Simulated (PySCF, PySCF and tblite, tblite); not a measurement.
# C₃H₉BClN: a path driven as rotation about a bond, and NMR exchange

Aim: the barrier and rate of rotation about a bond in C₃H₉BClN (`CB(Cl)N(C)C`), and what it does to NMR lines.

Programs: PySCF 2.14.0 with density-fitted response routines of our own, and tblite 0.8.0. All values are computed, except where a source is named. Atoms count from 0 throughout.

### 1 The molecule as given

15 atoms, charge 0, multiplicity 1; geometry from: force field or distance geometry start.

Bonds of the start (Å): B1–Cl2 1.85, B1–N3 1.54, C0–B1 1.60, C0–H6 1.12, C0–H7 1.12, C0–H8 1.11, C4–H10 1.12, C4–H11 1.11, C4–H9 1.11, C5–H12 1.10, C5–H13 1.11, C5–H14 1.12, N3–C4 1.49, N3–C5 1.47.

### 2 GFN2-xTB relaxation, start minimum

The job: settings as JSON, then the geometry in Å.

```
{"job": {"xc": "GFN2-xTB", "basis": "xTB", "kind": "relax"}, "charge": 0, "multiplicity": 1}
C      2.258400     0.040300    -0.381800
B      0.761700    -0.512700    -0.323300
Cl     0.456600    -2.306300    -0.683200
N     -0.382800     0.442700     0.052700
C     -1.043000    -0.021300     1.300300
C     -1.357700     0.522300    -1.041000
H      2.304100     0.856400    -1.140700
H      2.542900     0.451000     0.616300
H      2.956200    -0.772000    -0.662300
H     -1.829300     0.708300     1.597400
H     -1.520400    -1.019600     1.158500
H     -0.312500    -0.075100     2.129600
H     -0.859800     0.882300    -1.956400
H     -1.833100    -0.460300    -1.241300
H     -2.145600     1.271900    -0.784700
```

Run with:

```console
> OMP_NUM_THREADS=1 python ens_run.py task.json out
```

One launch serves the whole session.

The program printed:

```text
step      E/eV     max force
  0    -537.06441    1.898
  1    -537.20446    1.376
  2    -537.33987    0.700
  3    -537.36022    0.334
  4    -537.37695    0.240
  5    -537.38417    0.243
  6    -537.39254    0.209
  7    -537.39587    0.193
  8    -537.39810    0.144
  9    -537.39936    0.146
 10    -537.40050    0.163
 11    -537.40166    0.137
 12    -537.40284    0.082
 13    -537.40377    0.089
 14    -537.40465    0.087
 15    -537.40572    0.106
 16    -537.40697    0.115
 17    -537.40815    0.088
 18    -537.40909    0.082
 19    -537.40982    0.068
 20    -537.41043    0.077
 21    -537.41085    0.064
 22    -537.41111    0.036
 23    -537.41131    0.034
 24    -537.41149    0.037
 25    -537.41167    0.039
 26    -537.41181    0.027
 27    -537.41193    0.028
 28    -537.41207    0.034
 29    -537.41223    0.046
 30    -537.41238    0.039
 31    -537.41249    0.033
 32    -537.41258    0.035
 33    -537.41271    0.041
 34    -537.41290    0.061
 35    -537.41310    0.057
 36    -537.41323    0.031
 37    -537.41329    0.017
 38    -537.41334    0.017
 39    -537.41339    0.022
 40    -537.41346    0.024
 41    -537.41354    0.026
 42    -537.41366    0.030
 43    -537.41382    0.033
 44    -537.41401    0.036
 45    -537.41420    0.040
 46    -537.41436    0.040
 47    -537.41453    0.038
 48    -537.41472    0.030
 49    -537.41487    0.025
 50    -537.41497    0.024
 51    -537.41506    0.026
 52    -537.41514    0.027
 53    -537.41527    0.032
 54    -537.41552    0.040
 55    -537.41604    0.070
 56    -537.41740    0.147
 57    -537.41584    0.474
 58    -537.42095    0.342
 59    -537.42676    0.228
 60    -537.44119    0.590
 61    -537.46561    0.655
 62    -537.52124    0.579
 63    -537.59712    0.664
 64    -537.63360    0.683
 65    -537.59790    1.129
 66    -537.69951    0.649
 67    -537.72865    0.559
 68    -537.79060    0.476
 69    -537.87695    0.465
 70    -537.97589    0.521
 71    -538.05145    0.385
 72    -538.10427    0.431
 73    -538.12856    0.537
 74    -538.14908    0.513
 75    -538.20177    0.366
 76    -538.23827    0.288
 77    -538.25420    0.491
 78    -538.27076    0.322
 79    -538.28993    0.323
 80    -538.30226    0.427
 81    -538.31215    0.376
 82    -538.31778    0.178
 83    -538.32032    0.109
 84    -538.32252    0.130
 85    -538.32531    0.113
 86    -538.32710    0.090
 87    -538.32843    0.087
 88    -538.32989    0.121
 89    -538.33237    0.177
 90    -538.33577    0.204
 91    -538.33899    0.177
 92    -538.34191    0.143
 93    -538.34392    0.141
 94    -538.34578    0.099
 95    -538.34787    0.087
 96    -538.34976    0.096
 97    -538.35149    0.106
 98    -538.35324    0.100
 99    -538.35494    0.089
100    -538.35566    0.132
101    -538.35740    0.092
102    -538.35845    0.063
103    -538.35982    0.089
104    -538.36076    0.076
105    -538.36174    0.067
106    -538.36246    0.060
107    -538.36308    0.066
108    -538.36374    0.090
109    -538.36431    0.074
110    -538.36495    0.054
111    -538.36547    0.048
112    -538.36603    0.063
113    -538.36635    0.046
114    -538.36654    0.040
115    -538.36667    0.024
116    -538.36680    0.032
117    -538.36691    0.029
118    -538.36697    0.025
119    -538.36708    0.025
120    -538.36721    0.035
121    -538.36741    0.042
122    -538.36765    0.041
123    -538.36790    0.042
124    -538.36814    0.039
125    -538.36835    0.039
126    -538.36852    0.036
127    -538.36869    0.037
128    -538.36890    0.044
129    -538.36924    0.056
130    -538.36984    0.087
131    -538.37073    0.104
132    -538.37177    0.089
133    -538.37249    0.058
134    -538.37281    0.049
135    -538.37266    0.100
136    -538.37309    0.042
137    -538.37315    0.036
138    -538.37327    0.022
139    -538.37335    0.020
140    -538.37341    0.020
141    -538.37348    0.024
142    -538.37353    0.016
143    -538.37355    0.012
144    -538.37357    0.009
145    -538.37358    0.008
146    -538.37359    0.010
147    -538.37361    0.009
148    -538.37363    0.012
149    -538.37366    0.015
150    -538.37370    0.015
151    -538.37375    0.024
152    -538.37383    0.031
153    -538.37393    0.029
154    -538.37409    0.034
155    -538.37418    0.057
156    -538.37452    0.053
157    -538.37488    0.064
158    -538.37304    0.310
159    -538.37509    0.125
160    -538.37601    0.063
161    -538.37681    0.049
162    -538.36800    0.550
163    -538.37758    0.059
164    -538.37819    0.061
165    -538.36807    0.638
166    -538.37959    0.057
167    -538.38062    0.055
168    -538.36593    0.666
169    -538.38193    0.057
170    -538.38283    0.070
171    -538.37632    0.512
172    -538.38436    0.081
173    -538.38518    0.096
174    -538.38582    0.260
175    -538.38701    0.125
176    -538.38763    0.108
177    -538.38982    0.078
178    -538.39020    0.059
179    -538.39067    0.055
180    -538.39127    0.050
181    -538.39205    0.067
182    -538.39282    0.067
183    -538.39354    0.068
184    -538.39360    0.158
185    -538.39450    0.067
186    -538.39504    0.034
187    -538.39562    0.042
188    -538.39624    0.083
189    -538.39659    0.041
190    -538.39701    0.042
191    -538.39749    0.043
192    -538.39777    0.045
193    -538.39803    0.051
194    -538.39824    0.037
195    -538.39833    0.024
196    -538.39838    0.020
197    -538.39841    0.014
198    -538.39845    0.010
199    -538.39849    0.011
200    -538.39851    0.011
201    -538.39852    0.010
202    -538.39853    0.006
203    -538.39854    0.005
204    -538.39854    0.004
205    -538.39854    0.003
206    -538.39854    0.002
```

The energy fell by 1.334 eV, and the atoms moved 1.08 Å (root mean square).

### 3 Relaxed scan, rotation

The job: settings as JSON, then the geometry in Å.

```
{"job": {"xc": "GFN2-xTB", "basis": "xTB", "coordinate": [["t", [0, 1, 3, 4], 0.25], ["t", [0, 1, 3, 5], 0.25], ["t", [2, 1, 3, 4], 0.25], ["t", [2, 1, 3, 5], 0.25]], "kind": "drive"}, "charge": 0, "multiplicity": 1}
C      2.029048     0.090205    -0.788234
B      0.941205    -0.345642     0.287857
Cl     1.489013    -1.209275     1.709364
N     -0.413497    -0.077196     0.158442
C     -1.432625    -0.456544     1.115867
C     -0.989267     0.627848    -0.967374
H      2.048916     1.170162    -0.926026
H      3.030654    -0.214242    -0.495734
H      1.830946    -0.352330    -1.763238
H     -1.946296     0.433219     1.490555
H     -2.171122    -1.108119     0.640516
H     -0.981678    -0.983437     1.951827
H     -0.217971     0.906391    -1.677311
H     -1.723625    -0.006101    -1.472447
H     -1.498117     1.533052    -0.623940
```

The program printed:

```text
point  coordinate     E/eV
  0     14.200     -538.35569
  1     28.500     -538.22802
  2     42.800     -538.02103
  3     57.500     -537.75551
  4     73.500     -537.50747
  5     89.900     -537.40834
  6    106.400     -537.49226
  7    122.500     -537.75348
  8    137.200     -538.02171
  9    151.600     -538.22994
 10    165.800     -538.35622
 11    180.000     -538.39636
```

The highest point is number 5, 21.8 kcal/mol above the first.

### 4 Nudged elastic band, leg 1

Changed since step 3:

```diff
@@ -1,2 +1,2 @@
-{"job": {"xc": "GFN2-xTB", "basis": "xTB", "coordinate": [["t", [0, 1, 3, 4], 0.25], ["t", [0, 1, 3, 5], 0.25], ["t", [2, 1, 3, 4], 0.25], ["t", [2, 1, 3, 5], 0.25]], "kind": "drive"}, "charge": 0, "multiplicity": 1}
+{"job": {"xc": "GFN2-xTB", "basis": "xTB", "kind": "neb"}, "charge": 0, "multiplicity": 1}
 C      2.029048     0.090205    -0.788234
```

The program printed:

```text
image   E - E0 / eV
  0       0.0000
  1       0.1675
  2       0.6343
  3       0.9892
  4       0.6481
  5       0.1670
  6       0.0000
```

The highest point is number 3, 22.8 kcal/mol above the first.

### 5 Saddle search, leg 1

The job: settings as JSON, then the geometry in Å.

```
{"job": {"xc": "GFN2-xTB", "basis": "xTB", "kind": "saddle"}, "charge": 0, "multiplicity": 1}
C      2.216113     0.154403    -0.252583
B      0.791136    -0.520305    -0.187354
Cl     0.670886    -2.234555    -0.413936
N     -0.414846     0.257754     0.080642
C     -1.072073     0.010075     1.352600
C     -1.369138     0.350842    -1.011315
H      2.156436     1.231669    -0.374384
H      2.752100    -0.033522     0.678078
H      2.837925    -0.253596    -1.046426
H     -1.770945     0.824914     1.551179
H     -1.626690    -0.939651     1.368572
H     -0.324055    -0.010222     2.142923
H     -0.838272     0.593065    -1.930131
H     -1.930725    -0.582459    -1.165645
H     -2.077851     1.151587    -0.792219
```

The program printed:

```text
step      E/eV     max force
  0    -537.40931   0.0060
  1    -537.40951   0.1559
  2    -537.40974   0.0468
  3    -537.40952   0.0051
  4    -537.40977   0.0127
  5    -537.40999   0.0226
  6    -537.41022   0.0119
  7    -537.41051   0.0286
  8    -537.41081   0.0347
  9    -537.41111   0.0363
 10    -537.41142   0.0360
 11    -537.41175   0.0210
 12    -537.41207   0.0548
 13    -537.41193   0.0086
 14    -537.41215   0.0173
 15    -537.41236   0.0213
 16    -537.41258   0.0132
 17    -537.41282   0.0335
 18    -537.41270   0.0054
 19    -537.41285   0.0110
 20    -537.41300   0.0136
 21    -537.41314   0.0077
 22    -537.41332   0.0209
 23    -537.41348   0.0258
 24    -537.41364   0.0259
 25    -537.41378   0.0260
 26    -537.41396   0.0260
 27    -537.41405   0.0441
 28    -537.41417   0.0104
 29    -537.41424   0.0266
 30    -537.41429   0.0146
 31    -537.41434   0.0151
 32    -537.41435   0.0051
 33    -537.41436   0.0065
 34    -537.41437   0.0032
lowest wavenumbers (cm-1): -128.4 51.5 131.6 144.9 199.9 215.2
```

Point group Cs; 1 imaginary mode, 128i cm⁻¹, carried by C4, C5, C0, Cl2. Steps downhill from it reached both ends.

### 6 Saddle search, other pyramid

The job: settings as JSON, then the geometry in Å.

```
{"job": {"xc": "GFN2-xTB", "basis": "xTB", "kind": "saddle"}, "charge": 0, "multiplicity": 1}
C      2.211533     0.138705    -0.266320
B      0.787018    -0.535841    -0.222225
Cl     0.627222    -2.225005    -0.567111
N     -0.400719     0.248932     0.107297
C     -0.786827     1.258908    -0.863471
C     -0.473280     0.753797     1.467961
H      2.215774     0.964052    -0.976424
H      2.446599     0.583235     0.699499
H      3.016125    -0.541651    -0.531119
H     -1.800607     1.594543    -0.637575
H     -0.118730     2.132781    -0.858236
H     -0.776484     0.819639    -1.859355
H     -0.235652    -0.051342     2.160883
H      0.218519     1.589413     1.650132
H     -1.491350     1.096140     1.662290
```

The program printed:

```text
step      E/eV     max force
  0    -537.34910   0.4140
  1    -537.37072   0.0642
  2    -537.37124   0.0122
  3    -537.36948   0.1178
  4    -537.37134   0.0169
  5    -537.37135   0.0052
  6    -537.37136   0.0032
  7    -537.25451   1.5315
  8    -537.36731   0.3771
  9    -537.37191   0.0742
 10    -537.37208   0.0054
 11    -537.37208   0.0041
 12    -537.37209   0.0083
 13    -537.37145   0.1519
 14    -537.37213   0.0209
 15    -537.37222   0.0269
 16    -537.37225   0.0513
 17    -537.37235   0.0020
lowest wavenumbers (cm-1): -138.9 23.2 135.4 147.1 199.1 210.7
```

Point group C1; 1 imaginary mode, 139i cm⁻¹, carried by C5, C4, C0, Cl2. Steps downhill from it reached both ends.

### 7 Shieldings, start: B3LYP/pcSseg-1 in chloroform

The job: settings as JSON, then the geometry in Å.

```
{"job": {"kind": "nmr", "xc": "B3LYP", "basis": "pcSseg-1", "solvent": "chloroform", "pop": false}, "charge": 0, "multiplicity": 1}
C      2.029048     0.090205    -0.788234
B      0.941205    -0.345642     0.287857
Cl     1.489013    -1.209275     1.709364
N     -0.413497    -0.077196     0.158442
C     -1.432625    -0.456544     1.115867
C     -0.989267     0.627848    -0.967374
H      2.048916     1.170162    -0.926026
H      3.030654    -0.214242    -0.495734
H      1.830946    -0.352330    -1.763238
H     -1.946296     0.433219     1.490555
H     -2.171122    -1.108119     0.640516
H     -0.981678    -0.983437     1.951827
H     -0.217971     0.906391    -1.677311
H     -1.723625    -0.006101    -1.472447
H     -1.498117     1.533052    -0.623940
```

The program printed:

```text
coarse grid: 12616 points
cycle   1  E = -659.5296873411  dE =  4.949e-01  |g| = 4.403e-01  |ddm| = 3.208e+00
cycle   2  E = -659.5223554261  dE =  7.332e-03  |g| = 4.806e-01  |ddm| = 7.855e-01
cycle   3  E = -659.5789167642  dE = -5.656e-02  |g| = 7.232e-02  |ddm| = 4.158e-01
cycle   4  E = -659.5798463825  dE = -9.296e-04  |g| = 3.275e-02  |ddm| = 7.270e-02
cycle   5  E = -659.5800509944  dE = -2.046e-04  |g| = 7.008e-03  |ddm| = 2.306e-02
cycle   6  E = -659.5800610823  dE = -1.009e-05  |g| = 1.842e-03  |ddm| = 6.932e-03
cycle   7  E = -659.5800616954  dE = -6.131e-07  |g| = 3.099e-04  |ddm| = 1.686e-03
final grid: 115920 points
cycle   8  E = -659.6166553415  dE = -4.090e-05  |g| = 7.091e-03  |ddm| = 2.483e-02
cycle   9  E = -659.6166483842  dE =  6.957e-06  |g| = 8.861e-03  |ddm| = 1.164e-02
cycle  10  E = -659.6166675376  dE = -1.915e-05  |g| = 1.077e-03  |ddm| = 6.843e-03
cycle  11  E = -659.6166677694  dE = -2.318e-07  |g| = 1.872e-04  |ddm| = 7.540e-04
cycle  12  E = -659.6166677762  dE = -6.819e-09  |g| = 3.886e-05  |ddm| = 1.479e-04
cycle  13  E = -659.6166677765  dE = -2.935e-10  |g| = 1.260e-05  |ddm| = 4.454e-05
converged SCF energy = -659.6166677765

GIAO shielding tensors (ppm)
atom      isotropic    diamagn.    paramagn.     s11        s22        s33       span
  0 C      176.834     251.208     -74.374    168.513    175.068    186.921     18.408
  1 B       60.163     193.227    -133.064     28.421     64.437     87.631     59.210
  2 Cl     830.500    1150.563    -320.063    656.067    907.281    928.152    272.085
  3 N      138.338     324.327    -185.989     24.061    183.326    207.627    183.566
  4 C      140.175     244.524    -104.350    118.794    123.196    178.535     59.741
  5 C      139.830     246.054    -106.224    118.325    122.462    178.702     60.377
  6 H       31.078      31.231      -0.153     26.841     29.643     36.751      9.911
  7 H       31.317      30.000       1.317     26.279     30.914     36.758     10.479
  8 H       31.078      31.108      -0.030     26.849     29.629     36.756      9.907
  9 H       29.222      29.241      -0.019     25.501     26.657     35.508     10.007
 10 H       29.222      29.150       0.072     25.500     26.658     35.508     10.008
 11 H       27.568      30.271      -2.703     21.317     30.290     31.098      9.780
 12 H       28.428      31.909      -3.481     23.138     29.773     32.372      9.234
 13 H       29.045      29.964      -0.919     25.383     26.521     35.230      9.848
 14 H       29.044      30.057      -1.013     25.383     26.519     35.231      9.848
```

It took 12 s on 1 thread of Arm Neoverse V2, shared host; peak memory 0.84 GiB.

Key values: HOMO -6.91 eV, LUMO 0.59 eV; dipole 3.38 D.

### 8 Shieldings, saddle of leg 1: B3LYP/pcSseg-1 in chloroform

The job: settings as JSON, then the geometry in Å.

```
{"job": {"kind": "nmr", "xc": "B3LYP", "basis": "pcSseg-1", "solvent": "chloroform", "pop": false}, "charge": 0, "multiplicity": 1}
C      2.211533     0.138705    -0.266320
B      0.787018    -0.535841    -0.222225
Cl     0.627222    -2.225005    -0.567111
N     -0.400719     0.248932     0.107297
C     -1.050732    -0.076447     1.365522
C     -1.363665     0.428258    -0.966080
H      2.215774     0.964052    -0.976424
H      2.446599     0.583235     0.699499
H      3.016125    -0.541651    -0.531119
H     -1.752427     0.721383     1.615562
H     -1.600892    -1.028244     1.327567
H     -0.298785    -0.140846     2.149920
H     -0.838357     0.729303    -1.870669
H     -1.937671    -0.485187    -1.180931
H     -2.061023     1.219350    -0.684487
```

The program printed:

```text
coarse grid: 12616 points
cycle   1  E = -659.4828099991  dE =  4.730e-01  |g| = 4.863e-01  |ddm| = 3.256e+00
cycle   2  E = -659.4639757989  dE =  1.883e-02  |g| = 5.711e-01  |ddm| = 1.058e+00
cycle   3  E = -659.5412908391  dE = -7.732e-02  |g| = 7.534e-02  |ddm| = 6.285e-01
cycle   4  E = -659.5423312384  dE = -1.040e-03  |g| = 2.822e-02  |ddm| = 9.045e-02
cycle   5  E = -659.5424864845  dE = -1.552e-04  |g| = 5.128e-03  |ddm| = 2.713e-02
cycle   6  E = -659.5424919166  dE = -5.432e-06  |g| = 1.613e-03  |ddm| = 6.106e-03
final grid: 115920 points
cycle   7  E = -659.5782104475  dE = -3.043e-05  |g| = 8.210e-03  |ddm| = 2.232e-02
cycle   8  E = -659.5782026141  dE =  7.833e-06  |g| = 9.911e-03  |ddm| = 1.479e-02
cycle   9  E = -659.5782269703  dE = -2.436e-05  |g| = 6.348e-04  |ddm| = 8.739e-03
cycle  10  E = -659.5782270499  dE = -7.962e-08  |g| = 2.220e-04  |ddm| = 8.204e-04
cycle  11  E = -659.5782270596  dE = -9.678e-09  |g| = 3.041e-05  |ddm| = 1.797e-04
cycle  12  E = -659.5782270598  dE = -1.866e-10  |g| = 1.218e-05  |ddm| = 3.974e-05
converged SCF energy = -659.5782270598

GIAO shielding tensors (ppm)
atom      isotropic    diamagn.    paramagn.     s11        s22        s33       span
  0 C      166.830     251.177     -84.347    154.105    157.991    188.394     34.288
  1 B       30.907     193.240    -162.333    -19.302     30.240     81.784    101.086
  2 Cl     692.733    1150.211    -457.478    317.809    767.694    992.695    674.886
  3 N      219.848     324.650    -104.802    171.917    230.596    257.032     85.116
  4 C      141.731     245.481    -103.749    111.179    134.150    179.864     68.685
  5 C      141.761     245.481    -103.721    111.184    134.236    179.863     68.679
  6 H       30.807      30.782       0.025     27.193     29.245     35.982      8.789
  7 H       30.803      30.744       0.058     27.217     29.215     35.975      8.758
  8 H       30.940      29.888       1.052     26.620     30.326     35.875      9.255
  9 H       29.346      29.948      -0.601     25.063     27.144     35.833     10.770
 10 H       29.511      29.946      -0.434     24.914     28.684     34.937     10.024
 11 H       29.317      30.501      -1.184     24.999     27.079     35.873     10.874
 12 H       29.315      30.494      -1.180     25.001     27.071     35.872     10.870
 13 H       29.512      29.945      -0.433     24.911     28.688     34.937     10.026
 14 H       29.347      29.947      -0.600     25.060     27.146     35.835     10.776
```

It took 17 s on 1 thread of Arm Neoverse V2, shared host; peak memory 0.84 GiB.

In short: HOMO -5.94 eV, LUMO -0.92 eV; dipole 1.31 D.

The fields below are evaluated on a grid from the run's orbitals.

Frontier orbitals at B3LYP/pcSseg-1, with the share of their density that lies nearest to each atom:

```tsv
orbital	energy (eV)	lies on
HOMO	-5.94	N3 63 %; H10, H13 about 7 % each
LUMO	-0.92	B1 57 %; Cl2 14 %
```

ELF in a plane through or near 6 of the atoms.

Ten even steps from ' ' (0.00) to '@' (1.00):
```
                                                        
                                                        
                                                        
                          ==##%%**..                    
                        ..@@@@@@@@--                    
                ..      ::@@@@@@@@++....                
              --++--      **@@@@%%++++++::              
            ..**%%##::      ::++--::%%##++..            
        ..::--**####++::::==++%%##==##**--              
        ++**##**::--%%++++%%==--##--....                
      ..==####**::--%%==++%%++--##--....                
        ..::==**####++::::==++%%**==##**--              
            ..++%%**::      ::++----%%##++..            
              --++--      ##@@@@@@++++++::              
                        ::@@@@@@@@++....                
                        ::@@@@@@@@==                    
                          --##%%**..                    
                                                        
                                                        
                                                        
```
The map spans 11.4 Å across and 9.3 Å up, centred on the molecule. Atoms in the plane (x, y in Å): C0 (-2.2, 0.0), N3 (0.4, 0.0), C4 (1.2, 1.2), C5 (1.2, -1.2), H11 (0.6, 2.1), H12 (0.6, -2.1).

On the surface of density 0.002 e/bohr³ the electrostatic potential runs from -1.15 V near N3 to 1.16 V near B1.

(Continued in part 2 of 2.)
